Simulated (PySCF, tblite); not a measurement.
**C₆H₉GeNS: geometry, infrared bands and NMR shifts**

What infrared bands and NMR shifts should C₆H₉GeNS (`C[S][Ge@]1([C]#N)[CH]=CC[CH2]1`) show?

Programs: tblite 0.8.0 and PySCF 2.14.0, with density-fitted response routines of our own. Each step states its level of theory. These are calculated values for one molecule in the gas phase, unless marked as measured. Atoms are numbered from 0 throughout.

### Step 1. Starting geometry

18 atoms, charge 0, multiplicity 1; geometry from: force field or distance geometry start.

Bonds of the start (Å): C0–S1 1.82, S1–Ge2 2.22, Ge2–C3 1.90, C3–N4 1.16, Ge2–C5 1.89, C5–C6 1.32, C6–C7 1.50, C7–C8 1.53, C8–Ge2 1.94, C0–H9 1.10, C0–H10 1.12, C0–H11 1.12, C5–H12 1.10, C6–H13 1.09, C7–H14 1.12, C7–H15 1.10, C8–H16 1.11, C8–H17 1.11.

### Step 2. Geometry optimisation with GFN2-xTB

The job: settings as JSON, then the geometry in Å.

```
{"job": {"kind": "relax", "xc": "GFN2-xTB", "basis": "xTB"}, "charge": 0, "multiplicity": 1}
C      2.277500    -0.868200    -0.682700
S      2.469700     0.826100    -0.043000
Ge     0.342300     1.059900     0.539100
C     -0.008700     2.703900     1.422800
N     -0.217800     3.692400     1.986000
C     -0.368700    -0.424900     1.461100
C     -1.252000    -1.094900     0.737100
C     -1.517600    -0.629900    -0.667300
C     -0.890300     0.745300    -0.920400
H      3.245300    -1.232700    -1.044100
H      1.547800    -0.869600    -1.528700
H      1.909800    -1.547900     0.121600
H     -0.074800    -0.710300     2.477500
H     -1.716200    -1.996500     1.129100
H     -2.623500    -0.583300    -0.842400
H     -1.089100    -1.374400    -1.362000
H     -0.361200     0.782300    -1.891800
H     -1.681100     1.529000    -0.903500
```

Run with:

```
> OMP_NUM_THREADS=1 python probes_run.py task.json out
```

This one command runs all jobs of the session in turn.

What it wrote:

```text
step      E/eV     max force
  0    -692.46274    2.041
  1    -692.49069    5.415
  2    -692.58211    1.508
  3    -692.61863    0.795
  4    -692.63673    0.328
  5    -692.66415    0.817
  6    -692.67932    0.346
  7    -692.68487    0.192
  8    -692.68847    0.187
  9    -692.69080    0.169
 10    -692.69241    0.092
 11    -692.69359    0.087
 12    -692.69446    0.092
 13    -692.69510    0.077
 14    -692.69577    0.070
 15    -692.69673    0.099
 16    -692.69813    0.146
 17    -692.70003    0.158
 18    -692.70246    0.159
 19    -692.70556    0.159
 20    -692.70920    0.167
 21    -692.71242    0.156
 22    -692.71424    0.110
 23    -692.71517    0.082
 24    -692.71599    0.084
 25    -692.71680    0.073
 26    -692.71745    0.074
 27    -692.71790    0.061
 28    -692.71825    0.051
 29    -692.71860    0.060
 30    -692.71895    0.054
 31    -692.71921    0.063
 32    -692.71940    0.039
 33    -692.71959    0.036
 34    -692.71980    0.063
 35    -692.72004    0.064
 36    -692.72028    0.095
 37    -692.72050    0.036
 38    -692.72070    0.032
 39    -692.72087    0.061
 40    -692.72098    0.055
 41    -692.72107    0.045
 42    -692.72116    0.029
 43    -692.72125    0.032
 44    -692.72133    0.044
 45    -692.72142    0.045
 46    -692.72152    0.030
 47    -692.72164    0.027
 48    -692.72175    0.040
 49    -692.72186    0.042
 50    -692.72195    0.028
 51    -692.72203    0.023
 52    -692.72212    0.030
 53    -692.72220    0.032
 54    -692.72226    0.022
 55    -692.72230    0.016
 56    -692.72234    0.025
 57    -692.72239    0.026
 58    -692.72243    0.017
 59    -692.72246    0.015
 60    -692.72250    0.019
 61    -692.72255    0.033
 62    -692.72262    0.039
 63    -692.72270    0.027
 64    -692.72275    0.019
 65    -692.72279    0.017
 66    -692.72282    0.023
 67    -692.72286    0.022
 68    -692.72288    0.010
```

Along the way: (not every step is listed)

| step | energy from step 0 (eV) | largest force (eV/Å) |
| --- | --- | --- |
| 0 | 0.0000 | 2.0410 |
| 1 | -0.0279 | 5.4153 |
| 2 | -0.1194 | 1.5082 |
| 3 | -0.1559 | 0.7948 |
| 4 | -0.1740 | 0.3280 |
| 5 | -0.2014 | 0.8171 |
| 6 | -0.2166 | 0.3457 |
| 7 | -0.2221 | 0.1921 |
| 8 | -0.2257 | 0.1875 |
| 13 | -0.2324 | 0.0769 |
| 18 | -0.2397 | 0.1587 |
| 23 | -0.2524 | 0.0819 |
| 28 | -0.2555 | 0.0513 |
| 33 | -0.2568 | 0.0361 |
| 38 | -0.2580 | 0.0318 |
| 43 | -0.2585 | 0.0323 |
| 48 | -0.2590 | 0.0400 |
| 53 | -0.2595 | 0.0323 |
| 58 | -0.2597 | 0.0174 |
| 63 | -0.2600 | 0.0271 |
| 64 | -0.2600 | 0.0192 |
| 65 | -0.2600 | 0.0174 |
| 66 | -0.2601 | 0.0233 |
| 67 | -0.2601 | 0.0219 |
| 68 | -0.2601 | 0.0095 |

Distances of close pairs at the start and the end, largest changes first:

| bond | before (Å) | after (Å) | change (Å) |
| --- | --- | --- | --- |
| Ge2–C5 | 1.887 | 1.964 | +0.077 |
| Ge2–C8 | 1.936 | 2.011 | +0.075 |
| Ge2–C3 | 1.899 | 1.937 | +0.038 |
| C0–H10 | 1.117 | 1.086 | -0.031 |
| C0–H11 | 1.115 | 1.086 | -0.029 |
| C7–H14 | 1.121 | 1.093 | -0.028 |
| C8–H17 | 1.113 | 1.089 | -0.024 |
| C5–H12 | 1.096 | 1.076 | -0.019 |

The end geometry stands in the next job.

### Step 3. Harmonic vibrations with GFN2-xTB

The job: settings as JSON, then the geometry in Å.

```
{"job": {"kind": "ir", "xc": "GFN2-xTB", "basis": "xTB"}, "charge": 0, "multiplicity": 1}
C      2.446997    -0.833430    -0.700912
S      2.501947     0.837104     0.033855
Ge     0.330779     1.018926     0.532836
C      0.141883     2.739208     1.402879
N      0.007420     3.749966     1.922072
C     -0.465770    -0.477491     1.523773
C     -1.345038    -1.104517     0.755364
C     -1.616547    -0.649778    -0.651613
C     -1.003597     0.723101    -0.942899
H      3.468740    -1.079978    -0.967826
H      1.826090    -0.830006    -1.591783
H      2.071869    -1.549251     0.024713
H     -0.232722    -0.794036     2.525929
H     -1.896608    -1.974907     1.087368
H     -2.696350    -0.634922    -0.818897
H     -1.205345    -1.405290    -1.328393
H     -0.578609     0.771551    -1.943175
H     -1.763901     1.500068    -0.874948
```

What it wrote:

```text
mode    cm-1     km/mol
  1      44.4      0.91
  2      54.9      0.93
  3      72.5      3.24
  4      85.4      6.33
  5      88.7      0.05
  6     115.5      7.08
  7     124.8      6.20
  8     185.8      0.64
  9     299.4      3.00
 10     308.6      1.77
 11     318.5      0.49
 12     344.9      5.40
 13     392.5     70.72
 14     451.7     32.84
 15     512.0     29.15
 16     603.0     38.80
 17     676.0     63.87
 18     707.4      1.00
 19     712.6      5.90
 20     736.8     40.81
 21     899.0      2.75
 22     921.8      8.08
 23     923.9      6.04
 24     944.0      0.23
 25     949.0      4.93
 26    1037.5      7.48
 27    1108.3      4.20
 28    1124.6      1.97
 29    1155.1      4.21
 30    1218.6      2.45
 31    1265.8      4.59
 32    1307.0      2.58
 33    1319.4      1.43
 34    1444.6      7.73
 35    1449.6      1.98
 36    1455.5      6.62
 37    1473.5     11.07
 38    1644.4     32.43
 39    2328.1     76.61
 40    2933.6     21.71
 41    2965.0     34.00
 42    2984.0     36.49
 43    3000.8     18.03
 44    3019.7      3.09
 45    3025.9      8.60
 46    3039.7     54.41
 47    3062.6      1.70
 48    3093.5     27.13
```

The strongest bands and the atoms that carry them (share of the mass-weighted mode):

| cm⁻¹ | km/mol | atoms |
| --- | --- | --- |
| 392 | 70.7 | S1 41 %, Ge2 37 % |
| 603 | 38.8 | C8 41 %, C5 20 %, H17 14 % |
| 676 | 63.9 | C5 24 %, H12 18 %, H13 12 % |
| 737 | 40.8 | C8 20 %, C6 20 %, C5 17 %, H16 15 % |
| 2328 | 76.6 | C3 56 %, N4 44 % |
| 2965 | 34.0 | H14 72 %, H15 19 % |
| 2984 | 36.5 | H17 72 %, H16 15 % |
| 3040 | 54.4 | H13 91 % |

### Step 4. Nuclear shieldings: PBE0/pcSseg-1

Same as in step 3 but for these lines:

```diff
@@ -1,2 +1,2 @@
-{"job": {"kind": "ir", "xc": "GFN2-xTB", "basis": "xTB"}, "charge": 0, "multiplicity": 1}
+{"job": {"kind": "nmr", "xc": "PBE0", "basis": "pcSseg-1"}, "charge": 0, "multiplicity": 1}
 C      2.446997    -0.833430    -0.700912
```

With the program's defaults for keys left out, this is: GIAO PBE0/pcSseg-1 NMR shielding, non-relativistic, gas phase.

What it wrote:

```text
coarse grid: 72184 points
cycle   1  E = -2762.8565343485  dE =  3.485e-01  |g| = 1.026e+00  |ddm| = 4.139e+00
cycle   2  E = -2762.6634262687  dE =  1.931e-01  |g| = 1.387e+00  |ddm| = 1.510e+00
cycle   3  E = -2762.9417494869  dE = -2.783e-01  |g| = 4.223e-01  |ddm| = 1.113e+00
cycle   4  E = -2762.9793675527  dE = -3.762e-02  |g| = 9.586e-02  |ddm| = 2.756e-01
cycle   5  E = -2762.9809575753  dE = -1.590e-03  |g| = 1.565e-02  |ddm| = 7.150e-02
cycle   6  E = -2762.9810281813  dE = -7.061e-05  |g| = 3.882e-03  |ddm| = 2.436e-02
cycle   7  E = -2762.9810310811  dE = -2.900e-06  |g| = 1.701e-03  |ddm| = 4.462e-03
final grid: 151376 points
cycle   8  E = -2762.9810242829  dE =  7.034e-07  |g| = 2.434e-03  |ddm| = 3.935e-03
cycle   9  E = -2762.9810221412  dE =  2.142e-06  |g| = 3.784e-03  |ddm| = 5.220e-03
cycle  10  E = -2762.9810257621  dE = -3.621e-06  |g| = 3.574e-04  |ddm| = 3.266e-03
cycle  11  E = -2762.9810257929  dE = -3.078e-08  |g| = 6.217e-05  |ddm| = 2.746e-04
cycle  12  E = -2762.9810257936  dE = -7.917e-10  |g| = 2.095e-05  |ddm| = 5.094e-05
converged SCF energy = -2762.9810257936

GIAO shielding tensors (ppm)
atom      isotropic    diamagn.    paramagn.     s11        s22        s33       span
  0 C      174.182     250.943     -76.761    164.444    166.347    191.755     27.312
  1 S      639.974    1056.115    -416.141    547.231    612.779    759.913    212.682
  2 Ge    1290.065    2754.546   -1464.480   1104.439   1342.399   1423.358    318.920
  3 C       64.967     262.843    -197.876    -51.055    -47.079    293.034    344.088
  4 N      -91.761     337.411    -429.172   -289.301   -280.697    294.716    584.017
  5 C       55.959     259.722    -203.762    -47.696     55.059    160.515    208.210
  6 C       24.277     255.880    -231.603    -98.024     24.666    146.188    244.211
  7 C      149.606     248.909     -99.303    134.344    149.895    164.579     30.236
  8 C      170.714     251.976     -81.263    156.212    173.366    182.563     26.351
  9 H       29.701      27.924       1.777     23.634     26.271     39.197     15.563
 10 H       29.947      31.426      -1.479     23.845     29.091     36.906     13.061
 11 H       29.844      31.041      -1.197     23.891     29.095     36.546     12.655
 12 H       25.352      31.596      -6.244     24.109     25.104     26.844      2.735
 13 H       24.415      30.270      -5.855     22.726     23.916     26.602      3.875
 14 H       28.897      29.124      -0.227     23.104     26.921     36.665     13.561
 15 H       29.311      30.740      -1.428     25.233     26.980     35.721     10.488
 16 H       30.275      30.888      -0.612     25.722     28.137     36.967     11.245
 17 H       30.300      30.252       0.048     23.957     28.303     38.640     14.683
```

Run time: 1.7 min. Hardware: 1 thread of Arm Neoverse V1, shared host; peak memory 1 GiB.

Shifts follow as δ = σ(reference) − σ, with reference shieldings (ppm) from runs at the same level and on the same kind of geometry: 1H TMS 31.72, 13C TMS 186.9, 15N NH3 267.7, 33S CS2 504, 73Ge GeMe4 1331. The references are single molecules in the gas phase, so shifts against H2O, NH3, PH3, H3PO4 or CFCl3 are not on the usual liquid scales and can be off by tens of ppm. Atoms listed in one row are averaged.

| atoms | environment | σ (ppm) | δ (ppm) |
| --- | --- | --- | --- |
| C6 | alkene CH | 24.3 | 162.6 |
| C5 | alkene CH | 56.0 | 131.0 |
| C3 | nitrile carbon | 65.0 | 122.0 |
| C7 | allylic sp3 CH2 | 149.6 | 37.3 |
| C8 | sp3 CH2 bonded to Ge | 170.7 | 16.2 |
| C0 | methyl carbon bonded to S | 174.2 | 12.7 |
| H13 | hydrogen on an alkene CH | 24.41 | 7.30 |
| H12 | hydrogen on an alkene CH | 25.35 | 6.36 |
| H14 | hydrogen on an allylic sp3 CH2 | 28.90 | 2.82 |
| H15 | hydrogen on an allylic sp3 CH2 | 29.31 | 2.41 |
| H9, H10, H11 | hydrogen on a methyl carbon bonded to S | 29.83 | 1.89 |
| H16 | hydrogen on an sp3 CH2 bonded to Ge | 30.28 | 1.44 |
| H17 | hydrogen on an sp3 CH2 bonded to Ge | 30.30 | 1.42 |
| S1 | sulfur bonded to C, Ge | 640 | -136 |
| Ge2 | germanium bonded to 3 C, S, in a 5-membered ring | 1290 | 41 |
| N4 | nitrile nitrogen | -91.8 | 359.5 |

The run also stored atomic charges by several schemes (e):

| atoms | Mulliken | IAO | Hirshfeld | ESP fit |
| --- | --- | --- | --- | --- |
| C0 | -0.40 | -0.50 | -0.12 | -0.40 |
| S1 | -0.21 | -0.13 | -0.09 | -0.20 |
| Ge2 | 0.96 | 0.81 | 0.40 | 0.28 |
| C3 | -0.20 | -0.12 | -0.04 | 0.30 |
| N4 | -0.23 | -0.20 | -0.20 | -0.43 |
| C5 | -0.44 | -0.42 | -0.14 | -0.32 |
| C6 | -0.11 | -0.11 | -0.02 | -0.06 |
| C7 | -0.18 | -0.27 | -0.07 | 0.14 |
| C8 | -0.49 | -0.50 | -0.14 | -0.43 |

Mayer bond orders: C0–S1 0.98, S1–Ge2 1.04, Ge2–C3 0.77, C3–N4 2.96, Ge2–C5 0.88, C5–C6 1.83, C6–C7 1.04, C7–C8 1.01, C8–Ge2 0.94.

Ring of atoms Ge2, C5, C6, C7, C8: NICS(0) -4.2, NICS(1) -4.2, NICS(1)zz -4.9 ppm (means of both faces).

The fields below are evaluated on a grid from the run's orbitals.

Frontier orbitals at PBE0/pcSseg-1, with the share of their density that lies nearest to each atom:

| orbital | energy (eV) | lies on |
| --- | --- | --- |
| HOMO | -7.10 | S1 75 % |
| LUMO | -0.88 | C6 24 %; C5 16 %; Ge2 13 % |

ELF in a plane through or near 7 of the atoms.

Ten even steps from ' ' (0.00) to '@' (1.00):
```
                                                        
                              ......                    
                          ..==##%%%%**::                
                        ..--**%%@@@@%%==                
                        ::==####--####==                
            ..::::..    ::**==::####==::                
          ::++%%%%##==....**@@%%##++--                  
          ::**%%..==--##..::::::::                      
            ..**..--==##..##**..::                      
      ::##%%****%%%%==..::::::==..                      
      ##@@@@@@--**++--    ......--::                    
      ==@@@@@@++****==      ..++::==****==              
          ........::..    ::##%%++++%%@@@@..            
                          **@@@@++..==**==              
                            ====..                      
                                                        
                                                        
                                                        
                                                        
                                                        
```
The map spans 12.7 Å across and 13.3 Å up, centred on the molecule. Atoms in the plane (x, y in Å): C0 (-2.7, -0.4), S1 (-2.2, 1.4), Ge2 (0.0, 1.2), C3 (0.7, 3.0), N4 (1.1, 4.1), C7 (1.3, -1.3), H9 (-3.7, -0.4).

On the surface of density 0.002 e/bohr³ the electrostatic potential runs from -1.80 V near N4 to 1.19 V near H10.

### Step 5. Outcome

| quantity | value |
| --- | --- |
| strongest single infrared mode (GFN2-xTB) | 2328 cm⁻¹, 77 km/mol |
| zero-point energy (GFN2-xTB) | 82.8 kcal/mol |
| 13C shifts against TMS (PBE0/pcSseg-1) | 162.6, 131.0, 122.0, 37.3, 16.2, 12.7 ppm |
| 1H shifts against TMS (PBE0/pcSseg-1, means over atoms taken as alike) | 7.30, 6.36, 2.82, 2.41, 1.89, 1.44, 1.42 ppm |
| 33S shifts against CS2 (PBE0/pcSseg-1) | -136 ppm |
| 73Ge shifts against GeMe4 (PBE0/pcSseg-1) | 41 ppm |
| 15N shifts against NH3 (PBE0/pcSseg-1) | 359.5 ppm |
| surface potential, least and greatest | -1.80 V and 1.19 V |

What this shows: The optimisation took 68 steps and gained 0.260 eV; among the close pairs (by a distance rule), Ge2–C5 changed most, from 1.887 to 1.964 Å. All 48 modes are real, so the xTB geometry is a minimum. The strongest single mode, at 2328 cm⁻¹, moves mainly C3 and N4. GFN2-xTB is a fitted tight-binding method: band positions and strengths are rough. Its intensities can rank the bands wrongly. At PBE0/pcSseg-1: The largest span, 584 ppm, is at N4, where the paramagnetic term is -429 ppm. By nearest atom (PBE0/pcSseg-1), the HOMO sits on S1 75 % and the LUMO on C6 24 %; C5 16 %. Spin-orbit coupling is left out, which matters for shieldings and couplings at and beside the heavy atoms.
